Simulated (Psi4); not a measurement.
**PBE0/cc-pVDZ (Cholesky decomposition, cholesky tolerance 1e-05, sweep point 7) run of GeH2ClF (SMILES [F][GeH2][Cl])**

What is the vertical ionisation energy of GeH2ClF at PBE0/cc-pVDZ (Cholesky decomposition, cholesky tolerance 1e-05, sweep point 7)? 

Program for the calculation: Psi4 1.11.

4 further runs of the same task are left out: 2 for a known fault of the program, 2 set aside as unsound or not needed. Runs told in other sessions of the task aren't counted.

## (1) The system as given

GeH2ClF: 5 atoms, total charge 0, spin state singlet. SMILES: `[F][GeH2][Cl]`. The coordinates come from a PBE0-D4/def2-TZVP relaxation.

Bond lengths: F1–Ge2 1.730 Å, Ge2–Cl3 2.133 Å, Ge2–H4 1.528 Å, Ge2–H5 1.528 Å. Angles: F1–Ge2–Cl3 106.4°, F1–Ge2–H4 107.1°, F1–Ge2–H5 107.1°, Cl3–Ge2–H4 109.1°, Cl3–Ge2–H5 109.1°, H4–Ge2–H5 117.4°.

## (2) The energy at PBE0/cc-pVDZ (Cholesky decomposition, cholesky tolerance 1e-05, sweep point 7)

run.py

```python
import psi4

psi4.set_memory(1600000000)
psi4.set_num_threads(1)
psi4.core.set_output_file('output.dat', False)

geom = psi4.geometry("""
0 1
F     -0.242000    -0.508000     1.588600
Ge     0.139900    -0.089200    -0.045500
Cl    -1.390300     1.244900    -0.698900
H      0.067600    -1.375500    -0.867400
H      1.474700     0.654200    -0.018300
symmetry c1
""")

psi4.set_options(dict(puream=True, scf_type='cd', dft_radial_points=99, dft_spherical_points=590, cholesky_tolerance=1e-05))

e, wfn = psi4.energy("pbe0/cc-pVDZ", molecule=geom, return_wfn=True)
print(f'pbe0/cc-pVDZ energy: {e:.10f} Eh')
```

Launch:

```bash
$ python run.py
```

output.dat, cut to the lines that bear on the results:

```text
[...]
  Running in c1 symmetry.
[...]
  Nuclear repulsion =  281.182606757185397
[...]
  Multiplicity = 1
[...]
  Nalpha       = 30
  Nbeta        = 30
[...]
    Number of basis functions: 69
[...]
   @RKS iter   1: -2637.20682717815998   -3.02421e+00   1.58144e-02 DIIS/ADIIS
[...]
   @RKS iter   8: -2637.78133387121125   -1.34417e-07   7.73470e-07 DIIS
[...]
    Orbital Energies [Eh]
    ---------------------
    Doubly Occupied:
       1A   -399.205685     2A   -101.717336     3A    -50.021897
       4A    -44.504192     5A    -44.503634     6A    -44.502717
       7A    -24.762921     8A     -9.534897     9A     -7.267520
      10A     -7.260941    11A     -7.260536    12A     -6.373681
      13A     -4.530059    14A     -4.527976    15A     -4.524236
      16A     -1.332747    17A     -1.321733    18A     -1.317125
      19A     -1.316363    20A     -1.316130    21A     -1.179930
      22A     -0.852582    23A     -0.596132    24A     -0.455713
      25A     -0.449684    26A     -0.443835    27A     -0.385592
      28A     -0.383774    29A     -0.347448    30A     -0.335055
[...]
  @RKS Final Energy: -2637.78133387121125
   => Energetics <=
    Nuclear Repulsion Energy =            281.1826067571853969
    One-Electron Energy =               -4230.2991189791509896
    Two-Electron Energy =                1400.4476974198034895
    DFT Exchange-Correlation Energy =     -89.1125190690493838
    Empirical Dispersion Energy =           0.0000000000000000
    VV10 Nonlocal Energy =                  0.0000000000000000
    Total Energy =                      -2637.7813338712117002
[...]
 Multipole Moments:
 ------------------------------------------------------------------------------------
     Multipole            Electronic (a.u.)      Nuclear  (a.u.)        Total (a.u.)
 ------------------------------------------------------------------------------------
 L = 1.  Multiply by 2.5417464519 to convert [e a0] to [Debye]
 Dipole X            :          2.0354214           -1.3410865            0.6943349
 Dipole Y            :         -1.6637209            1.4129620           -0.2507589
 Dipole Z            :          0.6045261           -1.1556266           -0.5511006
 Magnitude           :                                                    0.9212453
[...]
```

The script printed:

```text
pbe0/cc-pVDZ energy: -2637.7813338712 Eh
```

It took 26 s on 1 thread of AMD EPYC 7B13 (Zen 3), shared host; peak memory 0.99 GiB.

## (3) The doublet cation, same level

clfgeh2.py

```python
import psi4

psi4.set_memory(1600000000)
psi4.set_num_threads(1)
psi4.set_output_file('run.log', False)

molecule = psi4.geometry("""
1 2
F     -0.242000    -0.508000     1.588600
Ge     0.139900    -0.089200    -0.045500
Cl    -1.390300     1.244900    -0.698900
H      0.067600    -1.375500    -0.867400
H      1.474700     0.654200    -0.018300
symmetry c1
""")

psi4.set_options({
    'reference': 'uks',
    'puream': True,
    'scf_type': 'cd',
    'dft_radial_points': 99,
    'dft_spherical_points': 590,
    'cholesky_tolerance': 1e-05,
    'maxiter': 100,
})

energy_value, wavefunction = psi4.energy("pbe0/cc-pVDZ", molecule=molecule, return_wfn=True)
print(f'total energy {energy_value:.8f} hartree = {energy_value * 27.211386:.5f} eV')
for k, v in sorted(psi4.core.scalar_variables().items()):
    print(f'{k:45s} {v:18.10f}')
```

Launch:

```bash
$ python clfgeh2.py
```

run.log, cut to the lines that bear on the results:

```text
[...]
  Running in c1 symmetry.
[...]
  Nuclear repulsion =  281.182606757185397
[...]
  Multiplicity = 2
[...]
  Nalpha       = 30
  Nbeta        = 29
[...]
    Number of basis functions: 69
[...]
   @UKS iter   1: -2636.73717892529066   -2.55456e+00   1.63384e-02 ADIIS/DIIS
[...]
   @UKS iter  12: -2637.35554282627254   -4.59386e-09   5.38900e-07 DIIS
[...]
   @S^2 Observed:                7.569569095E-01
[...]
    Orbital Energies [Eh]
    ---------------------
    Alpha Occupied:
       1A   -399.460269     2A   -102.038121     3A    -50.276926
       4A    -44.759246     5A    -44.758275     6A    -44.758020
       7A    -24.995432     8A     -9.853378     9A     -7.590952
      10A     -7.581943    11A     -7.575162    12A     -6.628202
      13A     -4.784479    14A     -4.781494    15A     -4.779822
      16A     -1.584187    17A     -1.576289    18A     -1.573217
      19A     -1.570971    20A     -1.570342    21A     -1.408259
      22A     -1.159009    23A     -0.851259    24A     -0.703687
      25A     -0.698688    26A     -0.688304    27A     -0.657627
      28A     -0.632429    29A     -0.623886    30A     -0.615442
    Alpha Virtual:
[...]
  @UKS Final Energy: -2637.35554282627254
   => Energetics <=
    Nuclear Repulsion Energy =            281.1826067571853969
    One-Electron Energy =               -4214.4685441354067734
    Two-Electron Energy =                1384.7604536963679038
    DFT Exchange-Correlation Energy =     -88.8300591444188399
    Empirical Dispersion Energy =           0.0000000000000000
    VV10 Nonlocal Energy =                  0.0000000000000000
    Total Energy =                      -2637.3555428262720852
  UHF NO Occupations:
  HONO-2 :   28  A 1.9987647
  HONO-1 :   29  A 1.9983514
[...]
 Multipole Moments:
 ------------------------------------------------------------------------------------
     Multipole            Electronic (a.u.)      Nuclear  (a.u.)        Total (a.u.)
 ------------------------------------------------------------------------------------
 L = 1.  Multiply by 2.5417464519 to convert [e a0] to [Debye]
 Dipole X            :          1.8007798           -1.3410865            0.4596933
 Dipole Y            :         -1.2146413            1.4129620            0.1983208
 Dipole Z            :         -0.0804776           -1.1556266           -1.2361043
 Magnitude           :                                                    1.3336427
[...]
```

The script printed:

```text
total energy -2637.35554283 hartree = -71766.09970 eV
CURRENT ENERGY                                  -2637.3555428263
CURRENT REFERENCE ENERGY                        -2637.3555428263
DD SOLVATION ENERGY                                 0.0000000000
DFT FUNCTIONAL TOTAL ENERGY                     -2637.3555428263
DFT TOTAL ENERGY                                -2637.3555428263
DFT VV10 ENERGY                                     0.0000000000
DFT XC ENERGY                                     -88.8300591444
GRID ELECTRONS ALPHA                               30.0000005177
GRID ELECTRONS BETA                                29.0000005441
GRID ELECTRONS TOTAL                               59.0000010618
NUCLEAR REPULSION ENERGY                          281.1826067572
ONE-ELECTRON ENERGY                             -4214.4685441354
PCM POLARIZATION ENERGY                             0.0000000000
PE ENERGY                                           0.0000000000
SCF ITERATION ENERGY                            -2637.3555428263
SCF ITERATIONS                                     12.0000000000
SCF TOTAL ENERGY                                -2637.3555428263
TWO-ELECTRON ENERGY                              1384.7604536964
XC GRID RADIAL POINTS                              99.0000000000
XC GRID SPHERICAL POINTS                          590.0000000000
XC GRID TOTAL POINTS                           276708.0000000000
```

Wall time 33 s (1 thread of AMD EPYC 7B13 (Zen 3), shared host); peak memory 0.99 GiB.

## (4) Outcome

Level: PBE0/cc-pVDZ (Cholesky decomposition, cholesky tolerance 1e-05, sweep point 7).

| quantity | value |
| --- | --- |
| singlet GeH2ClF: total energy | -2637.78133 Eh |
| singlet GeH2ClF: dipole moment | 2.34 D |
| singlet GeH2ClF: HOMO energy | -9.12 eV |
| singlet GeH2ClF: LUMO energy | -0.09 eV |
| singlet GeH2ClF: HOMO–LUMO gap | 9.03 eV |
| doublet cation: total energy | -2637.35554 Eh |
| doublet cation: HOMO energy (highest over α and β) | -16.36 eV |
| doublet cation: LUMO energy (lowest over α and β) | -14.00 eV |
| doublet cation: ⟨S²⟩ | 0.757 |
| vertical ionisation energy (to the doublet cation) | 11.586 eV |

**Reading.** The vertical ionisation energy comes to 11.59 eV (1118 kJ/mol). The negative HOMO energy of the first species, 9.12 eV, lies 2.47 eV below that difference.
